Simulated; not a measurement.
# CdP4: the cost of one run

Method: DFT PBE, scalar-relativistic, plane waves, PAW.

## 1. The starting structure

Symmetry: Cmmm, No. 65, orthorhombic system. Conventional cell: a = 7.367 Å, b = 7.736 Å, c = 3.308 Å, α = 90.00°, β = 90.00°, γ = 90.00°. Cd (site symmetry mmm) is surrounded by 6 P at 2.10 to 2.21 Å. P (site symmetry m2m) is surrounded by 2 Cd at 2.21 Å. P (site symmetry 2mm) has 1 Cd at 2.10 Å as nearest neighbours.

Coordinates:

```
CELL_PARAMETERS angstrom
3.68366 -3.86810 0.00000
3.68366 3.86810 0.00000
0.00000 0.00000 3.30781
ATOMIC_POSITIONS crystal
Cd 0.00000 0.00000 0.00000
P 0.81060 0.18940 0.50000
P 0.18940 0.81060 0.50000
P 0.28520 0.28520 0.00000
P 0.71480 0.71480 0.00000
```

A structure generator made this guess: species swapped into a database cell of OsCl4 (Cmmm, No. 65), with Cd on the Os sites and P on the Cl sites. The dimensions are guesses.

## 2. A first look at the guess

File input.yaml:

```yaml
crystal:
  lattice:
    - [3.68365715, -3.86809567, 0.0]
    - [3.68365715, 3.86809567, 0.0]
    - [0.0, 0.0, 3.30781168]
  atoms:
    - { symbol: Cd, position: [0.0, 0.0, 0.0] }
    - { symbol: P, position: [0.81059999, 0.18940001, 0.5] }
    - { symbol: P, position: [0.18940001, 0.81059999, 0.5] }
    - { symbol: P, position: [0.2852, 0.2852, 0.0] }
    - { symbol: P, position: [0.7148, 0.7148, 0.0] }
basis:
  ecutwfc: 420
kpoints:
  mp_grid: { grid: [4, 4, 6] }
hamiltonian:
  xc: pbe
scf:
  occupations: { method: gaussian, width: 0.1 }
  lower_state_search: "off"
output:
  forces: true
  stress: true
  eigenvalues: true
```

Run with:

```console
> dft run input.yaml --threads 1 --pin off --max-ram 2560MiB --backend cpu --events-out ev --progress --plain --runs-dir out
```

Q: Estimate wall time and peak memory on 1 thread of Arm Neoverse V1, shared host.

About 4 s, with a peak of 0.35 GiB.
